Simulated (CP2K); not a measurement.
# C3H7B (SMILES B/C=C/C): a chain of runs

Aim: a geometry optimisation (singlet C3H7B, PM6), then energy and forces (doublet C3H7B−, PM6), then a geometry optimisation (doublet C3H7B−, PM6), then energy and forces (singlet C3H7B, PM6) of C3H7B. 

The calculation is run with CP2K 2026.2.

2 further runs of the same task are left out: 2 set aside as unsound or not needed.

**1. The molecule**

The species is C3H7B (11 atoms), meant as a singlet with charge 0. SMILES: `B/C=C/C`. The coordinates come from a GFN2-xTB relaxation. The run starts from this shape.

Bond lengths: B1–C2 1.535 Å, C2–C3 1.340 Å, C3–C4 1.493 Å, B1–H5 1.170 Å, B1–H6 1.170 Å, C2–H7 1.086 Å, C3–H8 1.082 Å, C4–H9 1.089 Å, C4–H10 1.091 Å, C4–H11 1.087 Å. Some angles: B1–C2–C3 123.7°, C2–C3–C4 124.6°, B1–C2–H7 120.1°, C3–C2–H7 116.2°, C2–B1–H5 119.7°, C2–B1–H6 120.5°, C2–C3–H8 119.2°, C4–C3–H8 116.3°, C3–C4–H9 110.3°, C3–C4–H10 110.3°.

**2. A geometry optimisation at PM6 (run 1)**

Input file molecule.pdb:

```
HETATM    1 B    MOL A   1      -0.611   2.026   0.424  1.00  0.00           B
HETATM    2 C    MOL A   1      -0.143   0.571   0.564  1.00  0.00           C
HETATM    3 C    MOL A   1       0.050  -0.252  -0.476  1.00  0.00           C
HETATM    4 C    MOL A   1       0.503  -1.670  -0.361  1.00  0.00           C
HETATM    5 H    MOL A   1      -0.817   2.470  -0.639  1.00  0.00           H
HETATM    6 H    MOL A   1      -0.765   2.694   1.372  1.00  0.00           H
HETATM    7 H    MOL A   1       0.049   0.153   1.548  1.00  0.00           H
HETATM    8 H    MOL A   1      -0.128   0.114  -1.479  1.00  0.00           H
HETATM    9 H    MOL A   1      -0.198  -2.242   0.245  1.00  0.00           H
HETATM   10 H    MOL A   1       1.472  -1.718   0.137  1.00  0.00           H
HETATM   11 H    MOL A   1       0.590  -2.144  -1.335  1.00  0.00           H
END
```

Input file mol.inp:

```
&GLOBAL
    PROJECT mol
    RUN_TYPE GEO_OPT
    PRINT_LEVEL LOW
&END GLOBAL

&FORCE_EVAL
    METHOD QUICKSTEP
    &DFT
        &QS
            METHOD PM6
            EPS_DEFAULT 1.0E-10
            &SE
                &COULOMB
                    CUTOFF [angstrom] 50
                    RC_RANGE [angstrom] 0
                &END COULOMB
                &EXCHANGE
                    CUTOFF [angstrom] 50
                    RC_RANGE [angstrom] 0
                &END EXCHANGE
            &END SE
        &END QS
        &POISSON
            PERIODIC NONE
            POISSON_SOLVER ANALYTIC
        &END POISSON
        &SCF
            SCF_GUESS ATOMIC
            EPS_SCF 1.0E-07
            MAX_SCF 100
            ADDED_MOS 2
            &DIAGONALIZATION
                ALGORITHM STANDARD
            &END DIAGONALIZATION
            &MIXING
                METHOD DIRECT_P_MIXING
                ALPHA 0.4
            &END MIXING
        &END SCF
        &PRINT
            &MOMENTS
                PERIODIC F
                REFERENCE COM
                MAX_MOMENT 1
            &END MOMENTS
            &MULLIKEN OFF
            &END MULLIKEN
            &HIRSHFELD OFF
            &END HIRSHFELD
        &END PRINT
    &END DFT
    &SUBSYS
        &CELL
            ABC 14.3 16.9 15
            PERIODIC NONE
        &END CELL
        &TOPOLOGY
            COORD_FILE_NAME molecule.pdb
            COORD_FILE_FORMAT PDB
            CONN_FILE_FORMAT OFF
            &CENTER_COORDINATES
            &END CENTER_COORDINATES
        &END TOPOLOGY
    &END SUBSYS
&END FORCE_EVAL

&MOTION
    &GEO_OPT
        OPTIMIZER BFGS
        MAX_ITER 100
        MAX_FORCE 4.5E-04
        RMS_FORCE 3.0E-04
    &END GEO_OPT
    &PRINT
        &TRAJECTORY
            &EACH
                GEO_OPT 1
            &END EACH
        &END TRAJECTORY
        &FORCES ON
            &EACH
                GEO_OPT 1
            &END EACH
        &END FORCES
        &RESTART OFF
        &END RESTART
        &RESTART_HISTORY OFF
        &END RESTART_HISTORY
    &END PRINT
&END MOTION
```

Run with:

```bash
$ OMP_NUM_THREADS=1 cp2k.psmp -i mol.inp -o mol.out
```

The program printed:

```text
CP2K| version string:                                       CP2K version 2026.2
 CP2K| Input file name                                                   mol.inp

 GLOBAL| Basis set file name                                           BASIS_SET
 GLOBAL| Potential file name                                           POTENTIAL
 GLOBAL| Coordinate file name                                       molecule.pdb
 GLOBAL| Method name                                                        CP2K
 GLOBAL| Project name                                                        mol
 GLOBAL| Run type                                                        GEO_OPT
 GLOBAL| FFT library                                                       FFTW3
 GLOBAL| Diagonalization library                                       ScaLAPACK
 GLOBAL| Global print level                                                  LOW
 GLOBAL| Total number of message passing processes                             1
 GLOBAL| Number of threads for this process                                    1
 GLOBAL| CPU model name           Intel(R) Xeon(R) Platinum 8259CL CPU @ 2.50GHz

                                   2008 - 2015

 SEMIEMPIRICAL|                             Coulomb Integral cutoff/taper values
 SEMIEMPIRICAL| Cutoff [a.u.]                                             94.486
 SEMIEMPIRICAL| Taper  [a.u.]                                             94.486
 SEMIEMPIRICAL| Range  [a.u.]                                              0.000

 SEMIEMPIRICAL|                            Exchange Integral cutoff/taper values
 SEMIEMPIRICAL| Cutoff [a.u.]                                             94.486
 SEMIEMPIRICAL| Taper  [a.u.]                                             94.486
 SEMIEMPIRICAL| Range  [a.u.]                                              0.000

 TOTAL NUMBERS AND MAXIMUM NUMBERS

  Total number of            - Atomic kinds:                                   3
                             - Atoms:                                         11
                             - Shell sets:                                    15
                             - Shells:                                        15
                             - Primitive Cartesian functions:                 90
                             - Cartesian basis functions:                     23
                             - Spherical basis functions:                     23

  Maximum angular momentum of the orbital basis functions:                     1

 SCF PARAMETERS         Density guess:                                    ATOMIC
                        --------------------------------------------------------
                        max_scf:                                             100
                        max_scf_history:                                       0
                        max_diis:                                              4
                        --------------------------------------------------------
                        eps_scf:                                        1.00E-07
                        eps_scf_history:                                0.00E+00
                        eps_diis:                                       1.00E-01
                        eps_eigval:                                     1.00E-05
                        --------------------------------------------------------
                        level_shift [a.u.]:                             0.000000
                        added MOs                                         2    0
                        --------------------------------------------------------
                        Mixing method:                           DIRECT_P_MIXING
                        --------------------------------------------------------
                        No outer SCF

 BFGS| Use rational function optimization for step estimation:                NO
 BFGS| Use model Hessian for initial guess:                                  YES
 BFGS| Restart Hessian:                                                       NO
 BFGS| Trust radius:                                                       0.472

 *******************************************************************************
 ***                     STARTING GEOMETRY OPTIMIZATION                      ***
 ***                                   BFGS                                  ***
 *******************************************************************************

 Extrapolation method: initial_guess

 Number of electrons:                                                         22
 Number of occupied orbitals:                                                 11
 Number of molecular orbitals:                                                13

 Number of orbital functions:                                                 23
 Number of independent orbital functions:                                     23

 SCF WAVEFUNCTION OPTIMIZATION

  Step     Update method      Time    Convergence         Total energy    Change
[... 33 lines left out ...]
  Heat of formation [kcal/mol]:                                24.75507038230158
[... 4 lines left out ...]
 SE_DIPOLE| Derivative [a.u.]       0.00000000       0.00000000       0.00000000
[... 52 lines left out ...]
  Total energy [eV]:                                         -516.76824793267792
[... 6 lines left out ...]
 SE_DIPOLE| Moment [Debye]         -0.46312363       1.58590538       0.60230263
[... 18 lines left out ...]
 OPT| Maximum step size is converged                                          NO
[... 7 lines left out ...]
 OPT| Maximum gradient is converged                                           NO
[... 37 lines left out ...]
  *** SCF run converged in    12 steps ***
[... 12 lines left out ...]
 SE_DIPOLE| Moment [a.u.]          -0.17607532       0.60493177       0.22474075
[... 18 lines left out ...]
 OPT| Convergence limit for maximum step size                       0.0030000000
[... 7 lines left out ...]
 OPT| Convergence limit for maximum gradient                        0.0004500000
[... 23 lines left out ...]
  Step     Update method      Time    Convergence         Total energy    Change
[... 31 lines left out ...]
 SE_DIPOLE| Dipole type                                             non-periodic
[... 9 lines left out ...]
 OPT| Total energy [hartree]                                      -18.9913397165
[... 14 lines left out ...]
 OPT| RMS step size is converged                                              NO
[... 7 lines left out ...]
 OPT| RMS gradient is converged                                               NO
[... 44 lines left out ...]
  Heat of formation [kcal/mol]:                                23.52634284503929
[... 4 lines left out ...]
 SE_DIPOLE| Derivative [a.u.]       0.00000000       0.00000000       0.00000000
[... 20 lines left out ...]
 OPT| Convergence limit for RMS step size                           0.0015000000
[... 7 lines left out ...]
 OPT| Convergence limit for RMS gradient                            0.0003000000
[... 42 lines left out ...]
  Total energy [eV]:                                         -516.78196988682782
[... 6 lines left out ...]
 SE_DIPOLE| Moment [Debye]         -0.45290207       1.53427450       0.59218419
[... 18 lines left out ...]
 OPT| Maximum step size is converged                                          NO
[... 7 lines left out ...]
 OPT| Maximum gradient is converged                                           NO
[... 38 lines left out ...]
  *** SCF run converged in    13 steps ***
[... 12 lines left out ...]
 SE_DIPOLE| Moment [a.u.]          -0.17552095       0.60604334       0.23642678
[... 18 lines left out ...]
 OPT| Convergence limit for maximum step size                       0.0030000000
[... 7 lines left out ...]
 OPT| Convergence limit for maximum gradient                        0.0004500000
[... 23 lines left out ...]
  Step     Update method      Time    Convergence         Total energy    Change
[... 27 lines left out ...]
 SE_DIPOLE| Dipole type                                             non-periodic
[... 9 lines left out ...]
 OPT| Total energy [hartree]                                      -18.9914431371
[... 14 lines left out ...]
 OPT| RMS step size is converged                                              NO
[... 7 lines left out ...]
 OPT| RMS gradient is converged                                               NO
[... 41 lines left out ...]
  Heat of formation [kcal/mol]:                                23.47196125560017
[... 4 lines left out ...]
 SE_DIPOLE| Derivative [a.u.]       0.00000000       0.00000000       0.00000000
[... 20 lines left out ...]
 OPT| Convergence limit for RMS step size                           0.0015000000
[... 7 lines left out ...]
 OPT| Convergence limit for RMS gradient                            0.0003000000
[... 43 lines left out ...]
  Total energy [eV]:                                         -516.78380670120578
[... 6 lines left out ...]
 SE_DIPOLE| Moment [Debye]         -0.44607332       1.53706385       0.60794722
[... 18 lines left out ...]
 OPT| Maximum step size is converged                                          NO
[... 7 lines left out ...]
 OPT| Maximum gradient is converged                                          YES
[... 39 lines left out ...]
  *** SCF run converged in    14 steps ***
[... 6 lines left out ...]
  Total energy [eV]:                                         -516.78381716796548

  Atomic reference energy [eV]:                               517.80160669857901
  Heat of formation [kcal/mol]:                                23.47078601310664

 SE_DIPOLE| Dipole type                                             non-periodic
 SE_DIPOLE| Moment [a.u.]          -0.17554992       0.60450411       0.23900942
 SE_DIPOLE| Moment [Debye]         -0.44620335       1.53649603       0.60750129
 SE_DIPOLE| Derivative [a.u.]       0.00000000       0.00000000       0.00000000

 ENERGY| Total FORCE_EVAL ( QS ) energy [hartree]            -18.991456659910067

 OPT| **************************************************************************
 OPT| Step number                                                             10
 OPT| Optimization method                                                   BFGS
 OPT| Total energy [hartree]                                      -18.9914566599
 OPT| Effective energy change [hartree]                            -0.0000003846
 OPT| Predicted energy change [hartree]                            -0.0000002999
 OPT| Scaling factor                                                0.0000000000
 OPT| Step size                                                     0.0013404709
 OPT| Trust radius                                                  0.4724315332
 OPT| Decrease in energy                                                     YES
 OPT| Used time [s]                                                        0.039
 OPT|
 OPT| Maximum step size                                             0.0013404709
 OPT| Convergence limit for maximum step size                       0.0030000000
 OPT| Maximum step size is converged                                         YES
 OPT|
 OPT| RMS step size                                                 0.0005106606
 OPT| Convergence limit for RMS step size                           0.0015000000
 OPT| RMS step size is converged                                             YES
 OPT|
 OPT| Maximum gradient                                              0.0000784286
 OPT| Convergence limit for maximum gradient                        0.0004500000
 OPT| Maximum gradient is converged                                          YES
 OPT|
 OPT| RMS gradient                                                  0.0000272875
 OPT| Convergence limit for RMS gradient                            0.0003000000
 OPT| RMS gradient is converged                                              YES
 OPT| **************************************************************************
 OPT| Estimated peak process memory after this step [MiB]                    188

 *******************************************************************************
 ***                    GEOMETRY OPTIMIZATION COMPLETED                      ***
 *******************************************************************************

 write_final_structure: Optimization converged, writing XYZ file gladly:
  mol-FINAL-1_10.xyz

 write_final_structure: Optimization converged, writing CIF file gladly:
  mol-FINAL-1_10.cif

 write_final_structure: Done!

                    Reevaluating energy at the minimum

 Extrapolation method: ASPC

 Number of electrons:                                                         22
 Number of occupied orbitals:                                                 11
 Number of molecular orbitals:                                                13

 Number of orbital functions:                                                 23
 Number of independent orbital functions:                                     23

 SCF WAVEFUNCTION OPTIMIZATION

  Step     Update method      Time    Convergence         Total energy    Change
  ------------------------------------------------------------------------------
     1 P_Mix/Diag. 0.40E+00    0.0     0.00065629       -18.9914549348 -1.90E+01
     2 P_Mix/Diag. 0.40E+00    0.0     0.00050068       -18.9914554131 -4.78E-07
     3 DIIS/Diag.  0.74E-04    0.0     0.00064276       -18.9914557881 -3.75E-07
     4 DIIS/Diag.  0.69E-05    0.0     0.00001330       -18.9914566591 -8.71E-07
     5 DIIS/Diag.  0.12E-04    0.0     0.00002886       -18.9914566574  1.70E-09
     6 DIIS/Diag.  0.12E-05    0.0     0.00000372       -18.9914566599 -2.52E-09
     7 DIIS/Diag.  0.26E-06    0.0     0.00000075       -18.9914566599 -3.11E-11
     8 DIIS/Diag.  0.16E-06    0.0     0.00000038       -18.9914566599 -1.07E-12
     9 DIIS/Diag.  0.11E-06    0.0     0.00000004       -18.9914566599 -2.77E-13

  *** SCF run converged in     9 steps ***

  Core-core repulsion energy [eV]:                           1292.91673301969558
  Core Hamiltonian energy [eV]:                              -800.99231235569437
  Two-electron integral energy [eV]:                        -2017.41647566392089
  Electronic energy [eV]:                                   -1809.70055018765447

  Total energy [eV]:                                         -516.78381716795911

  Atomic reference energy [eV]:                               517.80160669857901
  Heat of formation [kcal/mol]:                                23.47078601325378

 SE_DIPOLE| Dipole type                                             non-periodic
 SE_DIPOLE| Moment [a.u.]          -0.17554961       0.60450302       0.23900876
 SE_DIPOLE| Moment [Debye]         -0.44620256       1.53649326       0.60749961
 SE_DIPOLE| Derivative [a.u.]       0.00000000       0.00000000       0.00000000

 ENERGY| Total FORCE_EVAL ( QS ) energy [hartree]            -18.991456659909836

 MEMORY| Estimated peak process memory [MiB]                                 188

 -------------------------------------------------------------------------------
 -                                                                             -
 -                                T I M I N G                                  -
 -                                                                             -
 -------------------------------------------------------------------------------
 SUBROUTINE                       CALLS  ASD         SELF TIME        TOTAL TIME
                                MAXIMUM       AVERAGE  MAXIMUM  AVERAGE  MAXIMUM
 CP2K                                 1  1.0    0.004    0.004    0.479    0.479
 cp_geo_opt                           1  2.0    0.000    0.000    0.468    0.468
 geoopt_bfgs                          1  3.0    0.003    0.003    0.468    0.468
 cp_eval_at                          12  4.0    0.002    0.002    0.452    0.452
 qs_forces                           11  5.0    0.001    0.001    0.425    0.425
 qs_energies                         12  5.9    0.001    0.001    0.419    0.419
 scf_env_do_scf                      12  6.9    0.000    0.000    0.385    0.385
 scf_env_do_scf_inner_loop          165  7.9    0.008    0.008    0.384    0.384
 qs_scf_new_mos                     165  8.9    0.002    0.002    0.278    0.278
 calculate_dm_sparse                176  9.9    0.001    0.001    0.172    0.172
 cp_dbcsr_plus_fm_fm_t              176 10.9    0.002    0.002    0.170    0.170
 dbcsr_multiply_generic             176 11.9    0.007    0.007    0.126    0.126
 rebuild_ks_matrix                  176  9.8    0.000    0.000    0.091    0.091
 build_se_fock_matrix               176 10.8    0.002    0.002    0.091    0.091
 qs_ks_update_qs_env                165  8.9    0.001    0.001    0.081    0.081
 -------------------------------------------------------------------------------

 -------------------------------------------------------------------------------
```

It took 1.8 s on 1 thread of Intel Xeon Platinum 8259CL at 2.50GHz (Skylake/Cascade Lake), shared host; peak memory 0.19 GiB.

Step by step:

| step | energy from the first frame kept (eV) | largest force (eV/Å) |
| --- | --- | --- |
| 1 | 0.0000 | 0.4812 |
| 2 | -0.0106 | 0.1284 |
| 3 | -0.0124 | 0.0785 |
| 4 | -0.0132 | 0.0552 |
| 5 | -0.0137 | 0.0513 |
| 6 | -0.0144 | 0.0575 |
| 7 | -0.0152 | 0.0627 |
| 8 | -0.0155 | 0.0311 |
| 9 | -0.0156 | 0.0081 |
| 10 | -0.0156 | 0.0043 |
| 11 | -0.0156 | 0.0043 |

After the run. Bond lengths: B1–C2 1.538 Å, C2–C3 1.338 Å, C3–C4 1.492 Å, B1–H5 1.184 Å, B1–H6 1.183 Å, C2–H7 1.084 Å, C3–H8 1.095 Å, C4–H9 1.100 Å, C4–H10 1.100 Å, C4–H11 1.097 Å. Some angles: B1–C2–C3 119.3°, C2–C3–C4 123.8°, B1–C2–H7 117.7°, C3–C2–H7 123.0°, C2–B1–H5 119.5°, C2–B1–H6 119.1°, C2–C3–H8 121.6°, C4–C3–H8 114.6°, C3–C4–H9 111.3°, C3–C4–H10 111.3°.

[end of part 1 of 3]
